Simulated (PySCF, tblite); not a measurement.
# C8H12BF: geometry, infrared bands and NMR shifts

Aim: predict the infrared bands and NMR shifts of C8H12BF (`C#C/C(F)=C/[C@@H](C)B(C)C`).

Programs: tblite 0.8.0 and PySCF 2.14.0, with density-fitted response routines of our own. Each step states its level of theory. These are calculated values for one molecule in the gas phase, unless marked as measured. Atoms count from 0, in the outputs and in this text.

### Step 1. Starting geometry

22 atoms, charge 0, multiplicity 1; geometry from: force field or distance geometry start.

Bonds of the start (Å): C0–C1 1.22, C1–C2 1.44, C2–F3 1.36, C2–C4 1.34, C4–C5 1.50, C5–C6 1.54, C5–B7 1.57, B7–C8 1.58, B7–C9 1.59, C0–H10 1.07, C4–H11 1.09, C5–H12 1.12, C6–H13 1.09, C6–H14 1.11, C6–H15 1.12, C8–H16 1.12, C8–H17 1.11, C8–H18 1.12, C9–H19 1.11, C9–H20 1.09, C9–H21 1.12.

### Step 2. Relaxing the molecule with GFN2-xTB

Job settings and geometry (Å):

```
{"job": {"kind": "relax", "xc": "GFN2-xTB", "basis": "xTB"}, "charge": 0, "multiplicity": 1}
C      3.873500    -1.184000    -2.150800
C      3.105700    -0.903000    -1.246500
C      2.227700    -0.610900    -0.144500
F      2.644200    -0.621700     1.150000
C      0.958200    -0.308300    -0.451200
C      0.052700     0.000600     0.705700
C      0.425800     1.411900     1.190800
B     -1.465100    -0.087900     0.329900
C     -2.303000     1.244200     0.197200
C     -2.118400    -1.432300    -0.224100
H      4.513300    -1.428900    -2.968600
H      0.592300    -0.284800    -1.477000
H      0.298900    -0.708000     1.533700
H      0.550100     1.476000     2.270600
H     -0.260200     2.194400     0.808000
H      1.424600     1.646100     0.748100
H     -2.430600     1.733000     1.202200
H     -1.831300     1.947100    -0.520700
H     -3.325700     1.048400    -0.203700
H     -1.961500    -1.432000    -1.318500
H     -1.750900    -2.328900     0.265100
H     -3.230800    -1.351600    -0.082100
```

Command:

```bash
> OMP_NUM_THREADS=1 python probes_run.py task.json out
```

One launch serves the whole session: the jobs run in the order shown.

The log of the run:

```text
step      E/eV     max force
  0    -791.22458    1.652
  1    -791.40093    2.627
  2    -791.41179    3.836
  3    -791.56030    0.622
  4    -791.58718    0.424
  5    -791.61087    0.405
  6    -791.62272    0.345
  7    -791.63826    0.378
  8    -791.65277    0.457
  9    -791.66530    0.339
 10    -791.67608    0.302
 11    -791.68774    0.281
 12    -791.69777    0.245
 13    -791.70412    0.156
 14    -791.70797    0.149
 15    -791.71172    0.181
 16    -791.71660    0.200
 17    -791.72210    0.213
 18    -791.72707    0.156
 19    -791.73109    0.174
 20    -791.73464    0.159
 21    -791.73826    0.177
 22    -791.74204    0.142
 23    -791.74605    0.174
 24    -791.75074    0.163
 25    -791.75605    0.188
 26    -791.76067    0.184
 27    -791.76423    0.141
 28    -791.76770    0.149
 29    -791.77181    0.181
 30    -791.77712    0.222
 31    -791.78359    0.228
 32    -791.79109    0.232
 33    -791.80004    0.193
 34    -791.80786    0.309
 35    -791.81517    0.396
 36    -791.82272    0.191
 37    -791.82902    0.129
 38    -791.83466    0.166
 39    -791.83993    0.202
 40    -791.84398    0.167
 41    -791.84750    0.148
 42    -791.85078    0.159
 43    -791.85460    0.205
 44    -791.85777    0.144
 45    -791.86008    0.107
 46    -791.86188    0.127
 47    -791.86552    0.167
 48    -791.86892    0.173
 49    -791.87159    0.114
 50    -791.87326    0.106
 51    -791.87479    0.112
 52    -791.87641    0.111
 53    -791.87794    0.081
 54    -791.87911    0.088
 55    -791.88020    0.106
 56    -791.88154    0.108
 57    -791.88311    0.093
 58    -791.88432    0.076
 59    -791.88530    0.084
 60    -791.88652    0.111
 61    -791.88837    0.124
 62    -791.89052    0.109
 63    -791.89220    0.078
 64    -791.89333    0.079
 65    -791.89429    0.088
 66    -791.89531    0.076
 67    -791.89640    0.071
 68    -791.89739    0.076
 69    -791.89831    0.087
 70    -791.89931    0.081
 71    -791.90050    0.064
 72    -791.90180    0.073
 73    -791.90341    0.092
 74    -791.90512    0.107
 75    -791.90713    0.116
 76    -791.90976    0.103
 77    -791.91353    0.148
 78    -791.91539    0.364
 79    -791.92145    0.124
 80    -791.92465    0.116
 81    -791.92910    0.166
 82    -791.93144    0.113
 83    -791.93577    0.156
 84    -791.93834    0.116
 85    -791.94035    0.131
 86    -791.94285    0.210
 87    -791.94465    0.158
 88    -791.94562    0.071
 89    -791.94626    0.068
 90    -791.94688    0.072
 91    -791.94787    0.085
 92    -791.94994    0.131
 93    -791.95256    0.174
 94    -791.95540    0.167
 95    -791.95780    0.104
 96    -791.95975    0.110
 97    -791.96030    0.164
 98    -791.96241    0.097
 99    -791.96321    0.059
100    -791.96399    0.050
101    -791.96441    0.048
102    -791.96505    0.064
103    -791.96565    0.073
104    -791.96632    0.088
105    -791.96680    0.201
106    -791.96741    0.051
107    -791.96798    0.089
108    -791.96860    0.108
109    -791.96950    0.096
110    -791.97063    0.069
111    -791.97181    0.073
112    -791.97284    0.087
113    -791.97360    0.063
114    -791.97414    0.070
115    -791.97443    0.026
116    -791.97459    0.029
117    -791.97469    0.039
118    -791.97479    0.026
119    -791.97485    0.015
120    -791.97491    0.023
121    -791.97497    0.038
122    -791.97505    0.039
123    -791.97512    0.025
124    -791.97519    0.018
125    -791.97524    0.025
126    -791.97530    0.033
127    -791.97536    0.026
128    -791.97544    0.023
129    -791.97553    0.024
130    -791.97564    0.039
131    -791.97575    0.042
132    -791.97584    0.025
133    -791.97593    0.018
134    -791.97599    0.021
135    -791.97605    0.027
136    -791.97611    0.022
137    -791.97617    0.023
138    -791.97625    0.024
139    -791.97636    0.035
140    -791.97651    0.039
141    -791.97665    0.033
142    -791.97675    0.030
143    -791.97684    0.025
144    -791.97692    0.032
145    -791.97702    0.024
146    -791.97709    0.018
147    -791.97713    0.018
148    -791.97717    0.012
149    -791.97720    0.019
150    -791.97724    0.014
151    -791.97727    0.013
152    -791.97729    0.009
```

Step by step: (not every step is listed)

```csv
step,energy from step 0 (eV),largest force (eV/Å)
0,0.0000,1.6519
1,-0.1764,2.6269
2,-0.1872,3.8360
3,-0.3357,0.6216
4,-0.3626,0.4236
5,-0.3863,0.4051
6,-0.3981,0.3453
7,-0.4137,0.3780
8,-0.4282,0.4570
21,-0.5137,0.1773
34,-0.5833,0.3087
47,-0.6409,0.1665
60,-0.6619,0.1107
73,-0.6788,0.0919
86,-0.7183,0.2103
99,-0.7386,0.0588
112,-0.7483,0.0873
125,-0.7507,0.0247
138,-0.7517,0.0241
147,-0.7526,0.0185
148,-0.7526,0.0119
149,-0.7526,0.0191
150,-0.7527,0.0144
151,-0.7527,0.0135
152,-0.7527,0.0095
```

Close pairs (by a distance rule), those that changed most:

```
  bond  before (Å)  after (Å)  change (Å)
 C5–B7       1.566      1.604      +0.038
C8–H16       1.125      1.090      -0.035
C9–H21       1.124      1.089      -0.035
C8–H18       1.116      1.087      -0.028
C6–H15       1.117      1.089      -0.028
 C1–C2       1.439      1.412      -0.027
C6–H14       1.109      1.088      -0.021
 B7–C9       1.594      1.573      -0.021
```

The next job starts from the end point, and lists it.

### Step 3. Infrared spectrum with GFN2-xTB

Job settings and geometry (Å):

```
{"job": {"kind": "ir", "xc": "GFN2-xTB", "basis": "xTB"}, "charge": 0, "multiplicity": 1}
C      3.590110    -1.538431    -2.299978
C      2.795055    -1.269778    -1.440576
C      1.877132    -1.009756    -0.400083
F      1.799902    -1.997810     0.535881
C      1.131482     0.089089    -0.288462
C      0.143918     0.361202     0.801799
C      0.332252     1.789978     1.323004
B     -1.318314     0.008579     0.244545
C     -2.434323     1.114115     0.146601
C     -1.624509    -1.462940    -0.219504
H      4.279442    -1.746534    -3.062780
H      1.235493     0.841251    -1.056606
H      0.358153    -0.334137     1.622863
H     -0.364709     1.992006     2.132206
H      0.160809     2.516920     0.532523
H      1.344227     1.929942     1.699903
H     -2.694289     1.485640     1.137332
H     -2.087282     1.983654    -0.409536
H     -3.352454     0.766100    -0.320438
H     -1.832315    -1.479471    -1.289983
H     -0.824569    -2.174186    -0.033049
H     -2.525623    -1.846044     0.258127
```

The log of the run:

```text
mode    cm-1     km/mol
  1     -27.3      0.01
  2      49.4      0.27
  3      59.6      2.27
  4      70.9      0.19
  5      88.3      4.17
  6     112.1      0.97
  7     175.3      1.03
  8     199.8      1.95
  9     222.7      0.13
 10     228.6      0.21
 11     271.6      1.79
 12     289.5      0.40
 13     344.4      0.91
 14     413.4      1.45
 15     440.5      3.21
 16     476.5      0.71
 17     514.8      0.28
 18     528.3      3.48
 19     651.5     21.12
 20     670.3      3.22
 21     683.6      9.34
 22     710.7      0.17
 23     824.3     19.81
 24     837.2      7.13
 25     855.3     30.07
 26     866.9     34.50
 27     870.4    100.99
 28     958.9     40.99
 29    1013.1     65.45
 30    1064.4     50.13
 31    1116.6     80.54
 32    1144.1     21.68
 33    1156.7     58.34
 34    1174.1    196.34
 35    1209.2     99.61
 36    1252.9     26.43
 37    1311.7     15.60
 38    1383.1     46.13
 39    1390.0     23.68
 40    1411.8      1.28
 41    1480.6      2.14
 42    1484.8      0.50
 43    1486.0      2.35
 44    1493.4      0.27
 45    1506.6      4.27
 46    1511.0      3.66
 47    1673.3     37.84
 48    2249.0      2.96
 49    2918.4     19.09
 50    2995.0     16.70
 51    3004.6     28.92
 52    3015.3      3.54
 53    3016.9     63.84
 54    3021.2      7.86
 55    3034.1     39.82
 56    3039.0     43.43
 57    3043.2     40.49
 58    3052.5     25.64
 59    3085.0     27.02
 60    3395.9     12.58
```

Which atoms move in the most intense modes:

```csv
cm⁻¹,km/mol,atoms
870,101.0,"B7 19 %, H21 18 %, H20 12 %, C9 11 %"
1013,65.5,"H15 29 %, H12 25 %, H14 12 %"
1064,50.1,"C5 29 %, C6 19 %, B7 14 %"
1117,80.5,"B7 25 %, H12 13 %, H11 12 %, C2 12 %"
1157,58.3,"C2 21 %, C5 19 %, B7 18 %"
1174,196.3,"B7 47 %, C5 13 %"
1209,99.6,"H12 35 %, C2 27 %, C5 16 %"
3017,63.8,"H15 61 %, H21 17 %"
```

### Step 4. NMR shieldings: PBE0/pcSseg-1

The job, as its differences from that of step 3:

```diff
@@ -1,2 +1,2 @@
-{"job": {"kind": "ir", "xc": "GFN2-xTB", "basis": "xTB"}, "charge": 0, "multiplicity": 1}
+{"job": {"kind": "nmr", "xc": "PBE0", "basis": "pcSseg-1"}, "charge": 0, "multiplicity": 1}
 C      3.590110    -1.538431    -2.299978
```

Method: GIAO PBE0/pcSseg-1 NMR shielding, non-relativistic, gas phase.

The log of the run:

```text
coarse grid: 18304 points
cycle   1  E = -435.9471604577  dE =  1.162e+00  |g| = 6.896e-01  |ddm| = 4.245e+00
cycle   2  E = -435.9058021100  dE =  4.136e-02  |g| = 8.412e-01  |ddm| = 1.351e+00
cycle   3  E = -436.0510725937  dE = -1.453e-01  |g| = 1.466e-01  |ddm| = 7.585e-01
cycle   4  E = -436.0554433651  dE = -4.371e-03  |g| = 6.265e-02  |ddm| = 1.578e-01
cycle   5  E = -436.0562554399  dE = -8.121e-04  |g| = 2.457e-02  |ddm| = 4.981e-02
cycle   6  E = -436.0563884911  dE = -1.331e-04  |g| = 6.300e-03  |ddm| = 2.215e-02
cycle   7  E = -436.0563978646  dE = -9.373e-06  |g| = 2.385e-03  |ddm| = 7.017e-03
final grid: 176944 points
cycle   8  E = -436.1213439649  dE = -6.401e-05  |g| = 9.030e-03  |ddm| = 5.547e-02
cycle   9  E = -436.1213408212  dE =  3.144e-06  |g| = 9.941e-03  |ddm| = 1.598e-02
cycle  10  E = -436.1213644443  dE = -2.362e-05  |g| = 1.261e-03  |ddm| = 8.064e-03
cycle  11  E = -436.1213647490  dE = -3.048e-07  |g| = 4.863e-04  |ddm| = 1.310e-03
cycle  12  E = -436.1213648027  dE = -5.366e-08  |g| = 2.093e-04  |ddm| = 4.824e-04
cycle  13  E = -436.1213648115  dE = -8.786e-09  |g| = 5.005e-05  |ddm| = 1.606e-04
cycle  14  E = -436.1213648120  dE = -5.632e-10  |g| = 1.594e-05  |ddm| = 5.963e-05
converged SCF energy = -436.1213648120

GIAO shielding tensors (ppm)
atom      isotropic    diamagn.    paramagn.     s11        s22        s33       span
  0 C       96.867     258.098    -161.231     33.140     51.801    205.658    172.518
  1 C      105.708     252.454    -146.746      8.344      9.064    299.716    291.372
  2 C       36.779     246.902    -210.123    -54.008     82.063     82.283    136.291
  3 F      287.228     477.433    -190.206    211.470    290.768    359.445    147.975
  4 C       54.418     261.095    -206.676    -59.567     81.424    141.399    200.966
  5 C      148.823     249.062    -100.239    121.122    154.201    171.146     50.024
  6 C      168.475     246.768     -78.293    160.253    161.319    183.853     23.599
  7 B       10.774     187.870    -177.096    -50.126    -31.160    113.609    163.734
  8 C      174.442     253.160     -78.718    154.500    182.322    186.504     32.003
  9 C      170.969     253.787     -82.818    149.764    176.698    186.445     36.681
 10 H       28.843      33.482      -4.640     24.955     25.009     36.564     11.609
 11 H       26.512      34.431      -7.919     23.807     24.804     30.924      7.117
 12 H       28.689      33.333      -4.644     24.347     29.398     32.323      7.977
 13 H       30.414      30.525      -0.111     26.270     28.205     36.768     10.498
 14 H       30.622      31.403      -0.781     27.486     28.929     35.451      7.965
 15 H       30.517      29.590       0.928     25.610     29.087     36.854     11.244
 16 H       30.978      30.119       0.858     26.240     30.326     36.367     10.127
 17 H       30.886      31.639      -0.753     26.377     30.769     35.511      9.133
 18 H       30.659      30.098       0.561     26.711     29.642     35.623      8.911
 19 H       31.011      31.034      -0.023     27.235     29.710     36.089      8.854
 20 H       30.427      33.174      -2.747     25.606     30.554     35.119      9.514
 21 H       30.815      29.837       0.978     26.699     29.329     36.418      9.720
```

Run time: 72 s. Hardware: 1 thread of Arm Neoverse V1, shared host; peak memory 1.1 GiB.

Shifts follow as δ = σ(reference) − σ, with reference shieldings (ppm) from runs at the same level and on the same kind of geometry: 1H TMS 31.72, 13C TMS 186.9, 19F CFCl3 170.9, 11B BF3·OEt2 100.1. The references are single molecules in the gas phase, so shifts against H2O, NH3, PH3, H3PO4 or CFCl3 are not on the usual liquid scales and can be off by tens of ppm. Atoms listed in one row are averaged.

```
                       atoms                                environment  σ (ppm)  δ (ppm)  δ scaled to CDCl3
                          C2            fully substituted alkene carbon     36.8    150.1              144.6
                          C4                                  alkene CH     54.4    132.5              127.4
                          C0                     terminal alkyne carbon     96.9     90.1               86.0
                          C1                              alkyne carbon    105.7     81.2               77.4
                          C5                 allylic sp3 CH bonded to B    148.8     38.1               35.3
                          C6                              methyl carbon    168.5     18.4               16.1
                      C8, C9                  methyl carbon bonded to B    172.7     14.2               12.0
                         H11                   hydrogen on an alkene CH    26.51     5.21               5.01
                         H12  hydrogen on an allylic sp3 CH bonded to B    28.69     3.03               2.96
                         H10       hydrogen on a terminal alkyne carbon    28.84     2.87               2.82
               H13, H14, H15                hydrogen on a methyl carbon    30.52     1.20               1.24
H16, H17, H18, H19, H20, H21    hydrogen on a methyl carbon bonded to B    30.80     0.92               0.97
                          F3                           vinylic fluorine    287.2   -116.3                  –
                          B7                        boron bonded to 3 C     10.8     89.3                  –
```

The scaled column applies a straight-line fit of computed shieldings to shifts measured in CDCl3, and one for carbons that bear F (root-mean-square error 0.16 ppm for H, 1.9 ppm for C).

The run also stored atomic charges by several schemes (e):

```csv
atoms,Mulliken,IAO,Hirshfeld,ESP fit
C0,-0.31,-0.21,-0.09,-0.30
C1,0.27,-0.04,-0.06,-0.17
C2,0.26,0.25,0.09,0.46
F3,-0.28,-0.28,-0.08,-0.19
C4,-0.23,-0.15,-0.04,-0.55
C5,-0.45,-0.25,-0.09,0.31
C6,-0.20,-0.41,-0.12,-0.55
B7,0.50,0.36,0.22,0.58
"C8, C9",-0.51,-0.58,-0.20,-0.74
```

Mayer bond orders: C0–C1 2.37, C1–C2 1.05, C2–F3 0.94, C2–C4 1.71, C4–C5 1.02, C5–C6 1.06, C5–B7 0.88, B7–C8 1.06, B7–C9 1.09.

Orbitals, density, ELF and potential are computed afterwards from the orbital file.

Frontier orbitals at PBE0/pcSseg-1, with the share of their density that lies nearest to each atom:

```csv
orbital,energy (eV),lies on
HOMO,-6.77,"C0, C2, C4 about 21 % each; C1, C5 about 7 % each"
LUMO,-1.16,"B7 26 %; C2, C4 about 14 % each; C0 11 %"
```

ELF in a plane through or near 7 of the atoms.

Ten even steps from ' ' (0.00) to '@' (1.00):
```
                                                        
                                                        
                            ..                          
                        ..@@@@==                        
                        ::@@@@##--**==                  
                          @@@@##%%@@@@..                
                    --::  ::**..@@@@@@                  
          ..::..  ::****==--%%%%**%%..                  
          --====--++%%%%**##--**..    **##..            
        ..++******##--##++##--%%==..++@@@@==            
        ..++####****..**--::****..====%%%%::            
          ==****--::--::    ==**::--......              
          ::----          **##%%##..                    
                        ##@@==::%%==                    
                        **%%**##@@@@::                  
                        ..----##@@@@--                  
                              ::**++                    
                                                        
                                                        
                                                        
```
The map spans 16.0 Å across and 10.8 Å up, centred on the molecule. Atoms in the plane (x, y in Å): C2 (-2.1, 0.1), C5 (0.3, 0.7), C6 (0.9, 2.0), C9 (0.7, -2.0), H13 (1.9, 2.1), H15 (0.3, 2.8), H21 (1.5, -2.6).

On the surface of density 0.002 e/bohr³ the electrostatic potential runs from -0.89 V near F3 to 1.37 V near H10.

### Step 5. Summary of results

| quantity | value |
| --- | --- |
| strongest single infrared mode (GFN2-xTB) | 1174 cm⁻¹, 196 km/mol |
| zero-point energy (GFN2-xTB) | 109.4 kcal/mol |
| 13C shifts against TMS (PBE0/pcSseg-1, means over atoms taken as alike) | 150.1, 132.5, 90.1, 81.2, 38.1, 18.4, 14.2 ppm |
| 1H shifts against TMS (PBE0/pcSseg-1, means over atoms taken as alike) | 5.21, 3.03, 2.87, 1.20, 0.92 ppm |
| 19F shifts against CFCl3 (PBE0/pcSseg-1) | -116.3 ppm |
| 11B shifts against BF3·OEt2 (PBE0/pcSseg-1) | 89.3 ppm |
| surface potential, least and greatest | -0.89 V and 1.37 V |

In words: The optimisation took 152 steps and gained 0.753 eV; among the close pairs (by a distance rule), C5–B7 changed most, from 1.566 to 1.604 Å. The lowest mode is imaginary (27i cm⁻¹), so the xTB geometry is not a minimum. The strongest single mode, at 1174 cm⁻¹, is spread over many atoms; the largest shares are those of B7, C5. Unscaled tight-binding wavenumbers are off by several per cent, some by more. Its intensities can rank the bands wrongly. H11 (hydrogen on an alkene CH) lies farthest downfield among hydrogen, at 5.21 ppm; olefinic region. At PBE0/pcSseg-1: The largest span, 291 ppm, is at C1, where the paramagnetic term is -147 ppm. By nearest atom (PBE0/pcSseg-1), the HOMO sits on C0, C2, C4 about 21 % each; C1, C5 about 7 % each and the LUMO on B7 26 %; C2, C4 about 14 % each.
